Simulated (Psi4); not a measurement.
**UPBE/6-311+G(d,p) (sweep point 7) run of SiF3 (trifluorosilyl)**

Aim: the vertical doublet–quartet gap of SiF3 (trifluorosilyl) at UPBE/6-311+G** (sweep point 7), from 2 runs. 

The results are computed with Psi4 1.11.

4 further runs of the same task are left out: 4 set aside as unsound or not needed.

**1. The molecule**

The species is SiF3 (4 atoms), meant as a doublet with charge 0. SMILES: `F[Si](F)F`. The coordinates come from a PBE0-D4/def2-TZVP relaxation.

Bond lengths: F1–Si2 1.581 Å, Si2–F3 1.581 Å, Si2–F4 1.581 Å. Angles: F1–Si2–F3 107.9°, F1–Si2–F4 107.9°, F3–Si2–F4 107.9°.

**2. The energy at UPBE/6-311+G(d,p) (sweep point 7)**

Input file calc.inp:

```
memory 1600 MB

molecule mol {
  0 2
  F      1.48315155    -0.95816673     2.17639758
  Si    -0.53432006     0.40262505     0.44272504
  F     -1.87887910    -1.68610813    -1.21762613
  F      0.93004761     2.24164982    -1.40149648
  units au
  symmetry c1
}

set {
  basis 6-311+G**
  reference uks
  puream true
  scf_type pk
  dft_radial_points 150
  dft_spherical_points 974
  maxiter 100
}

energy('pbe')
```

Command:

```bash
$ psi4 -n 1 calc.inp calc.out
```

calc.out:

```text
[...]
  Running in c1 symmetry.
[...]
  Nuclear repulsion =  176.798451345898798
[...]
  Multiplicity = 2
[...]
  Nalpha       = 21
  Nbeta        = 20
[...]
    Number of basis functions: 96
[...]
   @UKS iter   1:  -588.66105885345382   -2.12778e-01   7.95548e-03 DIIS/ADIIS
[...]
   @UKS iter   8:  -588.82009225096181   -5.98902e-10   9.53379e-07 DIIS
[...]
   @S^2 Observed:                7.511393597E-01
[...]
    Orbital Energies [Eh]
    ---------------------
    Alpha Occupied:
       1A    -65.520887     2A    -24.287420     3A    -24.287401
       4A    -24.287398     5A     -5.171885     6A     -3.582943
       7A     -3.582942     8A     -3.582808     9A     -1.154079
      10A     -1.127446    11A     -1.127424    12A     -0.549295
      13A     -0.480958    14A     -0.480942    15A     -0.452708
      16A     -0.426919    17A     -0.426914    18A     -0.403036
      19A     -0.403016    20A     -0.385445    21A     -0.246950
    Alpha Virtual:
      22A     -0.017855    23A     -0.017825    24A     -0.003353
      25A      0.012347    26A      0.056116    27A      0.056131
[...]
  @UKS Final Energy:  -588.82009225096181
   => Energetics <=
    Nuclear Repulsion Energy =            176.7984513458987976
    One-Electron Energy =               -1170.6551113931600412
    Two-Electron Energy =                 457.0393561540525980
    DFT Exchange-Correlation Energy =     -52.0027883577531824
    Empirical Dispersion Energy =           0.0000000000000000
    VV10 Nonlocal Energy =                  0.0000000000000000
    Total Energy =                       -588.8200922509618067
[...]
 Multipole Moments:
 ------------------------------------------------------------------------------------
     Multipole            Electronic (a.u.)      Nuclear  (a.u.)        Total (a.u.)
 ------------------------------------------------------------------------------------
 L = 1.  Multiply by 2.5417464519 to convert [e a0] to [Debye]
 Dipole X            :          0.0348277           -0.3567990           -0.3219713
 Dipole Y            :         -0.0264477            0.2688580            0.2424102
 Dipole Z            :         -0.0290050            0.2956353            0.2666303
 Magnitude           :                                                    0.4832390
[...]
```

Run time: 29 s. Hardware: 1 thread of Intel Xeon at 2.70GHz, shared host; peak memory 0.79 GiB.

**3. The quartet**

Input file calc.inp:

```
memory 1600 mb

molecule mol {
  0 4
  F      1.48315155    -0.95816673     2.17639758
  Si    -0.53432006     0.40262505     0.44272504
  F     -1.87887910    -1.68610813    -1.21762613
  F      0.93004761     2.24164982    -1.40149648
  units bohr
  symmetry c1
}

set basis 6-311+G**
set reference uks
set puream true
set scf_type pk
set dft_radial_points 150
set dft_spherical_points 974
set maxiter 100

result, w = energy('pbe', return_wfn=True)
print_variables()
```

Command:

```bash
$ psi4 calc.inp calc.out -n 1
```

calc.out:

```text
[...]
  Running in c1 symmetry.
[...]
  Nuclear repulsion =  176.798451345898798
[...]
  Multiplicity = 4
[...]
  Nalpha       = 22
  Nbeta        = 19
[...]
    Number of basis functions: 96
[...]
   @UKS iter   1:  -588.37862653457626    6.96545e-02   5.12096e-03 ADIIS/DIIS
[...]
   @UKS iter  19:  -588.44107015882344   -7.30438e-09   7.18150e-07 DIIS
[...]
   @S^2 Observed:                3.752333288E+00
[...]
    Orbital Energies [Eh]
    ---------------------
    Alpha Occupied:
       1A    -65.547611     2A    -24.396426     3A    -24.393325
       4A    -24.393313     5A     -5.200108     6A     -3.612833
       7A     -3.610648     8A     -3.609462     9A     -1.248112
      10A     -1.224588    11A     -1.222764    12A     -0.625074
      13A     -0.568140    14A     -0.567458    15A     -0.529469
      16A     -0.529387    17A     -0.526908    18A     -0.502052
      19A     -0.488619    20A     -0.487661    21A     -0.266351
      22A     -0.054403
    Alpha Virtual:
      23A     -0.050830    24A     -0.048723    25A      0.001738
[...]
  @UKS Final Energy:  -588.44107015882344
   => Energetics <=
    Nuclear Repulsion Energy =            176.7984513458987976
    One-Electron Energy =               -1167.5757622952601196
    Two-Electron Energy =                 454.1699129834033783
    DFT Exchange-Correlation Energy =     -51.8336721928655138
    Empirical Dispersion Energy =           0.0000000000000000
    VV10 Nonlocal Energy =                  0.0000000000000000
    Total Energy =                       -588.4410701588234360
[...]
 Multipole Moments:
 ------------------------------------------------------------------------------------
     Multipole            Electronic (a.u.)      Nuclear  (a.u.)        Total (a.u.)
 ------------------------------------------------------------------------------------
 L = 1.  Multiply by 2.5417464519 to convert [e a0] to [Debye]
 Dipole X            :          1.0913580           -0.3567990            0.7345590
 Dipole Y            :         -0.5256112            0.2688580           -0.2567532
 Dipole Z            :         -0.6401948            0.2956353           -0.3445595
 Magnitude           :                                                    0.8510114
[...]
```

It took 61 s on 1 thread of Intel Xeon at 2.70GHz, shared host; peak memory 0.79 GiB.

**4. What came out**

At UPBE/6-311+G** (sweep point 7):

```
                                        quantity          value
                           doublet: total energy  -588.82009 Eh
                          doublet: dipole moment         1.23 D
     doublet: HOMO energy (highest over α and β)       -6.72 eV
      doublet: LUMO energy (lowest over α and β)       -4.66 eV
                                   doublet: ⟨S²⟩          0.751
                           quartet: total energy  -588.44107 Eh
                          quartet: dipole moment         2.16 D
     quartet: HOMO energy (highest over α and β)       -1.48 eV
                                   quartet: ⟨S²⟩          3.752
vertical energy of the quartet above the doublet      10.314 eV
```

In words: At this shape the quartet lies 10.31 eV (995 kJ/mol) above the doublet.
